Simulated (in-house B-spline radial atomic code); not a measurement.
# Pa⁵²⁺: excited configurations

How much energy does it take to promote electrons of Pa⁵²⁺ to other shells? Each configuration is solved by itself and compared with the reference.

Method: Dirac-Hartree-Fock, average of configuration, Fermi nucleus, basis-set limit. Code: in-house B-spline radial atomic code version 1.

## Step 1: Starting point

```
element       : protactinium (Z = 91)
charge        : +52
electrons     : 39
configuration : [Kr] 4d3
Hamiltonian   : Dirac-Coulomb
nucleus       : Fermi, rms radius 5.700 fm
```

Outer shells as boxes (Hund's rule):

[Kr] 4d3
```
[Kr] core
4d [↑ ][↑ ][↑ ][  ][  ]
```

The boxes draw the filling by Hund's rule, which heavy ions in jj coupling don't follow; these runs average over all states of the configuration.

The run's settings:

```ini
Z = 91
electrons = 39.0
configuration = [Kr] 4d3
hamiltonian = dirac
method = hf
spin_polarised = False
nucleus = fermi
rms_radius = 5.699522479557397
mass_number = 231
atomic_mass = 231.0358825
speed_of_light = 137.035999084
```

This reference run was done before. Its total energy is -25281.093637 hartree, and its levels are (the highest eight at most):

| orbital | occupation | energy (eV) | <r> (bohr) |
| --- | --- | --- | --- |
| 3p3/2 | 4 | -6848.88 | 0.1557 |
| 3d3/2 | 4 | -6303.32 | 0.1345 |
| 3d5/2 | 6 | -6126.50 | 0.1396 |
| 4s1/2 | 2 | -3725.55 | 0.2995 |
| 4p1/2 | 2 | -3559.57 | 0.2950 |
| 4p3/2 | 4 | -3277.88 | 0.3201 |
| 4d3/2 | 1.2 | -3045.53 | 0.3071 |
| 4d5/2 | 1.8 | -2988.51 | 0.3141 |

## Step 2: Configuration [Ar] 3d10 4s2 4p5 4d3 8s1

The settings differ from step 1 so:

```diff
@@ -2,3 +2,3 @@
 electrons = 39.0
-configuration = [Kr] 4d3
+configuration = [Ar] 3d10 4s2 4p5 4d3 8s1
 hamiltonian = dirac
```

Main fields of the result record, rounded:

```text
status: converged
scf [iteration, energy, orbital gradient]:
  - [1, -25020.8925545, 13.4]
  - [2, -25180.2091111, 1.68]
  - [3, -25183.2261393, 0.709]
  - [4, -25183.779988, 0.302]
  - [5, -25183.9004613, 0.0453]
  - [6, -25183.9032188, 0.00046]
  - [7, -25183.903219, 4.17e-06]
  - [8, -25183.903219, 6.43e-08]
energy [hartree]: {"total": -25183.903219, "kinetic": 31029.4788288, "nuclear": -60721.1679267, "coulomb": 4847.21503474, "exact_exchange": -339.429155914}
breit [hartree]: {"gaunt": 38.93379, "retardation": -4.021045, "frequency_dependence": -0.9498679}
qed [hartree]: {"self_energy": 32.33631, "uehling": -7.935042, "wichmann_kroll": 0.4170484}
recoil [hartree]: 0.036135
total_with_corrections [hartree]: -25125.08589
orbitals [hartree, bohr; first row names the columns]:
  - ["name", "occ", "eps", "<r>"]
  - ["1s1/2", 2.0, -4271.6669, 0.013878]
  - ["2s1/2", 2.0, -885.22269, 0.057423]
  - ["2p1/2", 2.0, -856.15823, 0.046629]
  - ["2p3/2", 4.0, -722.56873, 0.056646]
  - ["3s1/2", 2.0, -299.00651, 0.14756]
  - ["3p1/2", 2.0, -286.09919, 0.1388]
  - ["3p3/2", 4.0, -254.13242, 0.15576]
  - ["3d3/2", 4.0, -234.18728, 0.13436]
  - ["3d5/2", 6.0, -227.67223, 0.1394]
  - ["4s1/2", 2.0, -138.62397, 0.29849]
  - ["4p1/2", 1.6667, -132.72836, 0.29379]
  - ["4p3/2", 3.3333, -122.29838, 0.31862]
  - ["4d3/2", 1.2, -113.74201, 0.30558]
  - ["4d5/2", 1.8, -111.62615, 0.31244]
  - ["8s1/2", 1.0, -26.682513, 1.4916]
sum_r [bohr^k]: {"-1": 667.3974, "1": 7.601457, "2": 4.012714}
energy_minus_base [hartree]: 97.1904182
energy_minus_base_with_corrections [hartree]: 97.0367704
```

Wall time 0.88 s (1 thread, shared host).

energy_minus_base is the energy less that of the reference run.

## Step 3: Run with [Ar] 3d9 4s2 4p6 4d3 7p1

The settings differ from step 2 so:

```diff
@@ -2,3 +2,3 @@
 electrons = 39.0
-configuration = [Ar] 3d10 4s2 4p5 4d3 8s1
+configuration = [Ar] 3d9 4s2 4p6 4d3 7p1
 hamiltonian = dirac
```

Results of the run:

```text
status: converged
scf [iteration, energy, orbital gradient]:
  - [1, -24925.7867202, 11.9]
  - [2, -25084.4672342, 1.48]
  - [3, -25087.1924744, 0.625]
  - [4, -25087.6994544, 0.269]
  - [5, -25087.8121543, 0.0384]
  - [6, -25087.8144742, 0.000264]
  - [7, -25087.8144743, 5.63e-06]
  - [8, -25087.8144743, 4.85e-08]
energy [hartree]: {"total": -25087.8144743, "kinetic": 30947.7896931, "nuclear": -60473.3723871, "coulomb": 4771.57202917, "exact_exchange": -333.803809542}
breit [hartree]: {"gaunt": 38.82966, "retardation": -4.014727, "frequency_dependence": -0.9593217}
qed [hartree]: {"self_energy": 32.36146, "uehling": -7.937583, "wichmann_kroll": 0.41723}
recoil [hartree]: 0.03614986
total_with_corrections [hartree]: -25029.0816056
orbitals [hartree, bohr; first row names the columns]:
  - ["name", "occ", "eps", "<r>"]
  - ["1s1/2", 2.0, -4274.5668, 0.013879]
  - ["2s1/2", 2.0, -888.32395, 0.057407]
  - ["2p1/2", 2.0, -859.2772, 0.046612]
  - ["2p3/2", 4.0, -725.65863, 0.056613]
  - ["3s1/2", 2.0, -300.85508, 0.14716]
  - ["3p1/2", 2.0, -288.03703, 0.13824]
  - ["3p3/2", 4.0, -255.84532, 0.15504]
  - ["3d3/2", 3.6, -236.39932, 0.13371]
  - ["3d5/2", 5.4, -229.82155, 0.13869]
  - ["4s1/2", 2.0, -139.3803, 0.29725]
  - ["4p1/2", 2.0, -133.32958, 0.29253]
  - ["4p3/2", 4.0, -122.76908, 0.31733]
  - ["4d3/2", 1.2, -114.34929, 0.30381]
  - ["4d5/2", 1.8, -112.19895, 0.31071]
  - ["7p1/2", 0.33333, -35.110435, 1.1167]
  - ["7p3/2", 0.66667, -33.689576, 1.1645]
sum_r [bohr^k]: {"-1": 664.6744, "1": 7.404825, "2": 3.080966}
energy_minus_base [hartree]: 193.279163
energy_minus_base_with_corrections [hartree]: 193.041055
```

It took 0.95 s on 1 thread, shared host.

## Step 4: Run with [Ar] 3d10 4s2 4p5 4d3 5p1

The settings differ from step 3 so:

```diff
@@ -2,3 +2,3 @@
 electrons = 39.0
-configuration = [Ar] 3d9 4s2 4p6 4d3 7p1
+configuration = [Ar] 3d10 4s2 4p5 4d3 5p1
 hamiltonian = dirac
```

Results of the run:

```text
status: converged
scf [iteration, energy, orbital gradient]:
  - [1, -25067.7211658, 13.6]
  - [2, -25225.7281116, 1.77]
  - [3, -25228.924734, 0.743]
  - [4, -25229.5046099, 0.314]
  - [5, -25229.6286224, 0.0474]
  - [6, -25229.6316703, 0.000433]
  - [7, -25229.6316705, 5.33e-06]
  - [8, -25229.6316705, 3.88e-08]
energy [hartree]: {"total": -25229.6316705, "kinetic": 31078.5943836, "nuclear": -60865.7445955, "coulomb": 4897.56037881, "exact_exchange": -340.041837421}
breit [hartree]: {"gaunt": 39.00695, "retardation": -4.033602, "frequency_dependence": -0.9533555}
qed [hartree]: {"self_energy": 32.33102, "uehling": -7.932248, "wichmann_kroll": 0.4169259}
recoil [hartree]: 0.03615295
total_with_corrections [hartree]: -25170.7598348
orbitals [hartree, bohr; first row names the columns]:
  - ["name", "occ", "eps", "<r>"]
  - ["1s1/2", 2.0, -4270.0736, 0.013879]
  - ["2s1/2", 2.0, -883.75833, 0.057427]
  - ["2p1/2", 2.0, -854.6785, 0.046632]
  - ["2p3/2", 4.0, -721.11279, 0.05665]
  - ["3s1/2", 2.0, -297.69082, 0.1476]
  - ["3p1/2", 2.0, -284.78258, 0.13883]
  - ["3p3/2", 4.0, -252.83684, 0.15581]
  - ["3d3/2", 4.0, -232.85625, 0.13442]
  - ["3d5/2", 6.0, -226.34789, 0.13946]
  - ["4s1/2", 2.0, -137.49761, 0.29877]
  - ["4p1/2", 1.6667, -131.60906, 0.29405]
  - ["4p3/2", 3.3333, -121.20546, 0.319]
  - ["4d3/2", 1.2, -112.61759, 0.30608]
  - ["4d5/2", 1.8, -110.50899, 0.31296]
  - ["5p1/2", 0.33333, -75.373215, 0.51382]
  - ["5p3/2", 0.66667, -70.936431, 0.54728]
sum_r [bohr^k]: {"-1": 668.9861, "1": 6.650652, "2": 1.859846}
energy_minus_base [hartree]: 51.4619667
energy_minus_base_with_corrections [hartree]: 51.3628257
```

Run time: 0.92 s. Hardware: 1 thread, shared host.

## Step 5: Run with [Ar] 3d9 4s2 4p6 4d3 5s1

The settings differ from step 4 so:

```diff
@@ -2,3 +2,3 @@
 electrons = 39.0
-configuration = [Ar] 3d10 4s2 4p5 4d3 5p1
+configuration = [Ar] 3d9 4s2 4p6 4d3 5s1
 hamiltonian = dirac
```

Results of the run:

```text
status: converged
scf [iteration, energy, orbital gradient]:
  - [1, -24970.9023931, 12.2]
  - [2, -25128.6569225, 1.47]
  - [3, -25131.3869386, 0.623]
  - [4, -25131.8938855, 0.269]
  - [5, -25132.0063763, 0.0383]
  - [6, -25132.0087057, 0.00025]
  - [7, -25132.0087058, 6.22e-06]
  - [8, -25132.0087058, 6.77e-08]
energy [hartree]: {"total": -25132.0087058, "kinetic": 31005.5941424, "nuclear": -60617.9430696, "coulomb": 4814.85182836, "exact_exchange": -334.511607027}
breit [hartree]: {"gaunt": 38.87661, "retardation": -4.02041, "frequency_dependence": -0.9568831}
qed [hartree]: {"self_energy": 32.42406, "uehling": -7.95357, "wichmann_kroll": 0.4180174}
recoil [hartree]: 0.03620987
total_with_corrections [hartree]: -25073.1846671
orbitals [hartree, bohr; first row names the columns]:
  - ["name", "occ", "eps", "<r>"]
  - ["1s1/2", 2.0, -4273.2184, 0.013879]
  - ["2s1/2", 2.0, -887.09856, 0.057407]
  - ["2p1/2", 2.0, -858.00701, 0.046615]
  - ["2p3/2", 4.0, -724.40717, 0.056617]
  - ["3s1/2", 2.0, -299.74749, 0.14717]
  - ["3p1/2", 2.0, -286.88953, 0.13827]
  - ["3p3/2", 4.0, -254.71641, 0.15509]
  - ["3d3/2", 3.6, -235.24467, 0.13375]
  - ["3d5/2", 5.4, -228.67245, 0.13874]
  - ["4s1/2", 2.0, -138.45683, 0.29745]
  - ["4p1/2", 2.0, -132.35367, 0.29284]
  - ["4p3/2", 4.0, -121.8205, 0.31781]
  - ["4d3/2", 1.2, -113.37682, 0.30429]
  - ["4d5/2", 1.8, -111.23426, 0.31122]
  - ["5s1/2", 1.0, -78.363334, 0.51127]
sum_r [bohr^k]: {"-1": 666.2634, "1": 6.772691, "2": 1.902434}
energy_minus_base [hartree]: 149.084931
energy_minus_base_with_corrections [hartree]: 148.937993
```

Run time: 0.81 s. Hardware: 1 thread, shared host.

## Step 6: [Ar] 3d10 4s2 4p5 4d3 5d1

The settings differ from step 5 so:

```diff
@@ -2,3 +2,3 @@
 electrons = 39.0
-configuration = [Ar] 3d9 4s2 4p6 4d3 5s1
+configuration = [Ar] 3d10 4s2 4p5 4d3 5d1
 hamiltonian = dirac
```

Results of the run:

```text
status: converged
scf [iteration, energy, orbital gradient]:
  - [1, -25062.0927208, 13.4]
  - [2, -25219.814596, 1.69]
  - [3, -25222.8036171, 0.711]
  - [4, -25223.3515737, 0.303]
  - [5, -25223.4706223, 0.0454]
  - [6, -25223.4733561, 0.000427]
  - [7, -25223.4733563, 5.43e-06]
  - [8, -25223.4733563, 5.83e-08]
energy [hartree]: {"total": -25223.4733563, "kinetic": 31066.7167586, "nuclear": -60846.7513529, "coulomb": 4896.42737015, "exact_exchange": -339.866132165}
breit [hartree]: {"gaunt": 38.96299, "retardation": -4.027623, "frequency_dependence": -0.9499591}
qed [hartree]: {"self_energy": 32.32159, "uehling": -7.931251, "wichmann_kroll": 0.4168589}
recoil [hartree]: 0.036139
total_with_corrections [hartree]: -25164.6446044
orbitals [hartree, bohr; first row names the columns]:
  - ["name", "occ", "eps", "<r>"]
  - ["1s1/2", 2.0, -4270.2234, 0.013878]
  - ["2s1/2", 2.0, -883.78438, 0.057426]
  - ["2p1/2", 2.0, -854.71677, 0.046631]
  - ["2p3/2", 4.0, -721.13652, 0.05665]
  - ["3s1/2", 2.0, -297.70431, 0.14761]
  - ["3p1/2", 2.0, -284.78924, 0.13884]
  - ["3p3/2", 4.0, -252.84729, 0.15583]
  - ["3d3/2", 4.0, -232.87409, 0.13442]
  - ["3d5/2", 6.0, -226.36642, 0.13946]
  - ["4s1/2", 2.0, -137.51063, 0.2988]
  - ["4p1/2", 1.6667, -131.61666, 0.2941]
  - ["4p3/2", 3.3333, -121.21309, 0.31905]
  - ["4d3/2", 1.2, -112.65282, 0.30569]
  - ["4d5/2", 1.8, -110.54446, 0.31256]
  - ["5d3/2", 0.4, -66.812082, 0.54439]
  - ["5d5/2", 0.6, -65.885914, 0.55285]
sum_r [bohr^k]: {"-1": 668.7774, "1": 6.66324, "2": 1.877494}
energy_minus_base [hartree]: 57.620281
energy_minus_base_with_corrections [hartree]: 57.4780561
```

Run time: 0.91 s. Hardware: 1 thread, shared host.

## Step 7: Energies above the reference

| net move | configuration | energy above the reference (eV) | with Breit, QED, recoil (eV) | largest <r> (bohr) |
| --- | --- | --- | --- | --- |
| 4p → 5p | [Ar] 3d10 4s2 4p5 4d3 5p1 | 1400.35 | 1397.65 | 0.547 |
| 4p → 5d | [Ar] 3d10 4s2 4p5 4d3 5d1 | 1567.93 | 1564.06 | 0.553 |
| 4p → 8s | [Ar] 3d10 4s2 4p5 4d3 8s1 | 2644.69 | 2640.51 | 1.49 |
| 3d → 5s | [Ar] 3d9 4s2 4p6 4d3 5s1 | 4056.81 | 4052.81 | 0.511 |
| 3d → 7p | [Ar] 3d9 4s2 4p6 4d3 7p1 | 5259.39 | 5252.91 | 1.16 |

Quantum defects of the promoted electron, δ = n − ζ/√(−2ε) with ζ = 53 and ε its orbital energy in hartree:

| promotion | δ |
| --- | --- |
| 4p → 5p | 0.596 |
| 4p → 5d | 0.396 |
| 4p → 8s | 0.745 |
| 3d → 5s | 0.766 |
| 3d → 7p | 0.588 |

**Reading.** The lowest of them is 4p → 5p at 1400.35 eV and the highest 3d → 7p at 5259.39 eV. Koopmans' estimate of the ionisation threshold is 2988.51 eV; 2 configurations exceed it by over 2 % and could autoionise. Of those tabulated, the defect is largest for 5s (0.77) and least for 5d (0.40); at this charge much of the defect is relativistic. Two partly filled shells share a symmetry and can mix in the average, which may lower the energy, for: 4p → 5p; 4p → 5d; 3d → 5s; 3d → 7p. These are averages over configurations, without correlation, not spectroscopic levels.
